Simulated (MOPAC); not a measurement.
# CH6O3Si (SMILES C[Si](O)(O)O) at PM7

What is the adiabatic ionisation energy of CH6O3Si at PM7? 

The results are computed with MOPAC 23.2.5.

6 further runs of the same task are left out: 1 that didn't finish, 5 set aside as unsound or not needed.

## 1. The structure to begin with

CH6O3Si has 11 atoms, charge 0, and is taken as a singlet. SMILES: `C[Si](O)(O)O`. All atoms were displaced at random from a relaxed shape. The run starts from this shape.

Bond lengths: C1–Si2 1.829 Å, Si2–O3 1.634 Å, Si2–O4 1.634 Å, Si2–O5 1.656 Å, C1–H6 1.108 Å, C1–H7 1.094 Å, C1–H8 1.081 Å, O3–H9 0.950 Å, O4–H10 0.973 Å, O5–H11 0.958 Å. Some angles: C1–Si2–O3 113.5°, C1–Si2–O4 113.3°, C1–Si2–O5 105.4°, O3–Si2–O4 103.9°, O3–Si2–O5 107.8°, O4–Si2–O5 113.0°, Si2–C1–H6 111.4°, Si2–C1–H7 111.0°, Si2–C1–H8 111.8°, Si2–O3–H9 115.3°.

## 2. A geometry optimisation at PM7

Input file calc.mop:

```
PM7 MULLIK DISP CYCLES=300 PRECISE EF GNORM=0.02 AUX(PRECISION=6) THREADS=1
CH6O3Si, PM7

C     -0.929681 +1     1.107583 +1     0.226190 +1
Si     0.177811 +1    -0.327691 +1    -0.019024 +1
O      0.250099 +1    -1.323146 +1     1.274596 +1
O      1.735720 +1     0.093203 +1    -0.276731 +1
O     -0.479247 +1    -1.180568 +1    -1.277397 +1
H     -0.551229 +1     1.780140 +1     1.021878 +1
H     -1.006783 +1     1.704306 +1    -0.686931 +1
H     -1.929339 +1     0.801053 +1     0.501994 +1
H      1.057422 +1    -1.282223 +1     1.773368 +1
H      1.924130 +1     0.643928 +1    -1.056851 +1
H     -0.151093 +1    -2.069941 +1    -1.414008 +1
```

Run with:

```sh
$ mopac calc.mop
```

calc.out:

```text
MOPAC v23.2.5
PM7 CALCULATION RESULTS
[...]
 *  GNORM      - EXIT WHEN GRADIENT NORM DROPS BELOW 0.020
[...]
           Empirical Formula: C H6 O3 Si  =    11 atoms
      MOLECULAR POINT GROUP   :   C1
[...]
 CYCLE:     1 TIME:   0.008 TIME LEFT:  2.00D  GRAD.:    82.012 HEAT: -227.4380
[...]
 CYCLE:    83 TIME:   0.008 TIME LEFT:  2.00D  GRAD.:     0.017 HEAT: -233.4060
[...]
     SCF FIELD WAS ACHIEVED
[...]
                              SUM =       -233.40599 KCAL/MOL = FINAL HEAT OF FORMATION
          TOTAL ENERGY            =      -1195.41530 EV
          ELECTRONIC ENERGY       =      -3685.15735 EV
          CORE-CORE REPULSION     =       2489.74205 EV
          COSMO AREA              =        115.38 SQUARE ANGSTROMS
          COSMO VOLUME            =        102.28 CUBIC ANGSTROMS
          GRADIENT NORM           =          0.01690          =       0.00510 PER ATOM
          IONIZATION POTENTIAL    =         11.337298 EV
          HOMO LUMO ENERGIES (EV) =        -11.337  1.131
          NO. OF FILLED LEVELS    =         16
          MOLECULAR WEIGHT        =         94.1421         POINT GROUP:  C1
[...]
                             CARTESIAN COORDINATES
   1    C       -0.951262915     1.095673658     0.223762883
   2   Si        0.198453385    -0.347155287    -0.019592254
   3    O        0.232313489    -1.167287051     1.338718101
   4    O        1.714226653     0.055335526    -0.334784167
   5    O       -0.428492733    -1.160010949    -1.231936748
   6    H       -0.506116398     1.858097304     0.890194104
   7    H       -1.210518869     1.577253945    -0.737773883
   8    H       -1.898270709     0.754901818     0.690460323
   9    H        0.946057988    -1.726545122     1.658287467
  10    H        2.059644146     0.694287043    -0.949735002
  11    H       -0.127872499    -1.988880151    -1.605908249
           Empirical Formula: C H6 O3 Si  =    11 atoms
[...]
              NET ATOMIC CHARGES AND DIPOLE CONTRIBUTIONS
  ATOM NO.   TYPE          CHARGE      No. of ELECS.   s-Pop       p-Pop       d-Pop
    1          C          -0.461344        4.4613     1.03187     3.42947
    2         Si           0.709555        3.2904     0.69949     2.17126     0.41969
    3          O          -0.599459        6.5995     1.69020     4.90925
    4          O          -0.649288        6.6493     1.68325     4.96603
    5          O          -0.614562        6.6146     1.68757     4.92699
    6          H           0.161671        0.8383     0.83833
    7          H           0.162759        0.8372     0.83724
    8          H           0.172017        0.8280     0.82798
    9          H           0.372865        0.6271     0.62714
   10          H           0.377595        0.6224     0.62240
   11          H           0.368192        0.6318     0.63181
 DIPOLE           X         Y         Z       TOTAL
 POINT-CHG.     0.330     0.951    -0.644     1.195
 HYBRID         0.813    -0.809    -0.239     1.172
 SUM            1.143     0.142    -0.884     1.452
[...]
 * JOB ENDED NORMALLY *
[...]
```

Wall time 0.54 s (1 thread of Arm Neoverse N1, shared host).

Steps, from the record of the run:

| step | energy from the first frame kept (eV) | largest force (eV/Å) |
| --- | --- | --- |
| 0 | 0.0000 | 1.8896 |
| 4 | -0.1952 | 1.0934 |
| 8 | -0.2302 | 0.2006 |
| 12 | -0.2388 | 0.1034 |
| 16 | -0.2450 | 0.1240 |
| 20 | -0.2516 | 0.1268 |
| 24 | -0.2547 | 0.0435 |
| 28 | -0.2563 | 0.0372 |
| 32 | -0.2571 | 0.0342 |
| 36 | -0.2576 | 0.0144 |
| 40 | -0.2579 | 0.0095 |
| 44 | -0.2580 | 0.0046 |
| 48 | -0.2581 | 0.0131 |
| 52 | -0.2582 | 0.0091 |
| 56 | -0.2584 | 0.0265 |
| 60 | -0.2585 | 0.0118 |
| 64 | -0.2586 | 0.0290 |
| 68 | -0.2587 | 0.0046 |
| 72 | -0.2587 | 0.0044 |
| 76 | -0.2588 | 0.0051 |
| 80 | -0.2588 | 0.0019 |
| 82 | -0.2588 | 0.0004 |

After the run. Bond lengths: C1–Si2 1.861 Å, Si2–O3 1.587 Å, Si2–O4 1.600 Å, Si2–O5 1.589 Å, C1–H6 1.106 Å, C1–H7 1.106 Å, C1–H8 1.109 Å, O3–H9 0.961 Å, O4–H10 0.952 Å, O5–H11 0.958 Å. Some angles: C1–Si2–O3 107.6°, C1–Si2–O4 114.6°, C1–Si2–O5 104.6°, O3–Si2–O4 106.2°, O3–Si2–O5 113.4°, O4–Si2–O5 110.6°, Si2–C1–H6 111.4°, Si2–C1–H7 111.6°, Si2–C1–H8 110.1°, Si2–O3–H9 126.9°.

## 3. The doublet cation: a geometry optimisation at PM7

Input file input.mop:

```
CYCLES=300 CHARGE=1 DOUBLET DISP GNORM=0.05 PM7 AUX(PRECISION=6) THREADS=1
CH6O3Si

C -0.951263 1 1.095674 1 0.223763 1
Si 0.198453 1 -0.347155 1 -0.019592 1
O 0.232313 1 -1.167287 1 1.338718 1
O 1.714227 1 0.055336 1 -0.334784 1
O -0.428493 1 -1.160011 1 -1.231937 1
H -0.506116 1 1.858097 1 0.890194 1
H -1.210519 1 1.577254 1 -0.737774 1
H -1.898271 1 0.754902 1 0.690460 1
H 0.946058 1 -1.726545 1 1.658287 1
H 2.059644 1 0.694287 1 -0.949735 1
H -0.127872 1 -1.988880 1 -1.605908 1
```

Run with:

```sh
$ mopac input.mop
```

input.out, shortened:

```text
MOPAC v23.2.5
PM7 CALCULATION RESULTS
[...]
 *  GNORM      - EXIT WHEN GRADIENT NORM DROPS BELOW 0.050
[...]
           Empirical Formula: C H6 O3 Si  =    11 atoms
      MOLECULAR POINT GROUP   :   C1
[...]
 CYCLE:     1 TIME:   0.016 TIME LEFT:  2.00D  GRAD.:   151.323 HEAT:  20.68773
[...]
 CYCLE:    94 TIME:   0.008 TIME LEFT:  2.00D  GRAD.:     0.043 HEAT: -8.022106
[...]
     SCF FIELD WAS ACHIEVED
[...]
                              SUM =         -8.02211 KCAL/MOL = FINAL HEAT OF FORMATION
          TOTAL ENERGY            =      -1185.68102 EV
          ELECTRONIC ENERGY       =      -3683.84564 EV
          CORE-CORE REPULSION     =       2498.16462 EV
          COSMO AREA              =        118.09 SQUARE ANGSTROMS
          COSMO VOLUME            =        105.71 CUBIC ANGSTROMS
          GRADIENT NORM           =          0.04293          =       0.01294 PER ATOM
          IONIZATION POTENTIAL    =         16.090558 EV
          ALPHA SOMO LUMO (EV)    =        -16.091 -5.660
          BETA  SOMO LUMO (EV)    =        -17.754 -8.098
          NO. OF ALPHA ELECTRONS  =         16
          NO. OF BETA  ELECTRONS  =         15
          MOLECULAR WEIGHT        =         94.1421         POINT GROUP:  C1
[...]
                             CARTESIAN COORDINATES
[...]
              NET ATOMIC CHARGES AND DIPOLE CONTRIBUTIONS
  ATOM NO.   TYPE          CHARGE      No. of ELECS.   s-Pop       p-Pop       d-Pop
    1          C          -0.217180        4.2172     1.14198     3.07520
    2         Si           0.823115        3.1769     0.60021     2.10018     0.47649
    3          O          -0.498201        6.4982     1.65566     4.84254
    4          O          -0.532078        6.5321     1.62014     4.91194
    5          O          -0.489286        6.4893     1.65688     4.83240
    6          H           0.195236        0.8048     0.80476
    7          H           0.197060        0.8029     0.80294
    8          H           0.194315        0.8057     0.80568
    9          H           0.431774        0.5682     0.56823
   10          H           0.463118        0.5369     0.53688
   11          H           0.432126        0.5679     0.56787
 DIPOLE           X         Y         Z       TOTAL
 POINT-CHG.    -0.730     1.642     0.475     1.858
 HYBRID         0.392    -0.270    -0.065     0.481
 SUM           -0.338     1.371     0.410     1.471
[...]
 * JOB ENDED NORMALLY *
[...]
```

Run time: 0.68 s. Hardware: 1 thread of Arm Neoverse N1, shared host.

The path in brief:

| step | energy from the first frame kept (eV) | largest force (eV/Å) |
| --- | --- | --- |
| 0 | 0.0000 | 4.2137 |
| 4 | -0.8047 | 1.1029 |
| 8 | -0.9955 | 0.4901 |
| 12 | -1.1178 | 0.5539 |
| 16 | -1.1655 | 0.4762 |
| 20 | -1.2086 | 0.2427 |
| 24 | -1.2241 | 0.1623 |
| 28 | -1.2306 | 0.0758 |
| 32 | -1.2344 | 0.1320 |
| 36 | -1.2372 | 0.0726 |
| 40 | -1.2403 | 0.0706 |
| 44 | -1.2429 | 0.0788 |
| 48 | -1.2444 | 0.0225 |
| 52 | -1.2447 | 0.0088 |
| 56 | -1.2449 | 0.0143 |
| 60 | -1.2449 | 0.0037 |
| 64 | -1.2449 | 0.0196 |
| 68 | -1.2450 | 0.0113 |
| 72 | -1.2449 | 0.0118 |
| 76 | -1.2450 | 0.0123 |
| 80 | -1.2450 | 0.0018 |
| 84 | -1.2447 | 0.0805 |
| 88 | -1.2450 | 0.0060 |
| 92 | -1.2450 | 0.0047 |
| 93 | -1.2450 | 0.0009 |

After the run. Bond lengths: C1–Si2 2.134 Å, Si2–O3 1.527 Å, Si2–O4 1.497 Å, Si2–O5 1.527 Å, C1–H6 1.103 Å, C1–H7 1.103 Å, C1–H8 1.101 Å, O3–H9 0.984 Å, O4–H10 1.019 Å, O5–H11 0.985 Å. Some angles: C1–Si2–O3 97.4°, C1–Si2–O4 99.4°, C1–Si2–O5 96.7°, O3–Si2–O4 119.1°, O3–Si2–O5 116.8°, O4–Si2–O5 118.6°, Si2–C1–H6 98.9°, Si2–C1–H7 99.8°, Si2–C1–H8 102.5°, Si2–O3–H9 135.0°.

## 4. What came out

Level: PM7.

| quantity | value |
| --- | --- |
| run 1, PM7: total energy at the end | -43.93070 Eh |
| run 1, PM7: dipole moment | 1.45 D |
| run 1, PM7: HOMO energy | -11.34 eV |
| run 1, PM7: LUMO energy | 1.13 eV |
| run 1, PM7: HOMO–LUMO gap | 12.47 eV |
| run 1, PM7: dispersion energy | -2.09 kJ/mol |
| run 1, PM7: heat of formation | -233.4 kcal/mol |
| doublet cation: total energy at the end | -43.57297 Eh |
| doublet cation: HOMO energy (over α and β) | -16.09 eV |
| doublet cation: LUMO energy (over α and β) | -8.10 eV |
| doublet cation: dispersion energy | -2.13 kJ/mol |
| doublet cation: heat of formation | -8.0 kcal/mol |
| doublet cation: ⟨S²⟩ | 0.758 |
| adiabatic ionisation energy (to the doublet cation, no zero-point term) | 9.774 eV |

**Reading.** The adiabatic ionisation energy (to the doublet cation, no zero-point term) is 9.77 eV (943 kJ/mol). The optimisation (run 1, PM7) took 82 steps and changed the energy by -0.259 eV. The optimisation (doublet cation) took 93 steps and changed the energy by -1.245 eV.
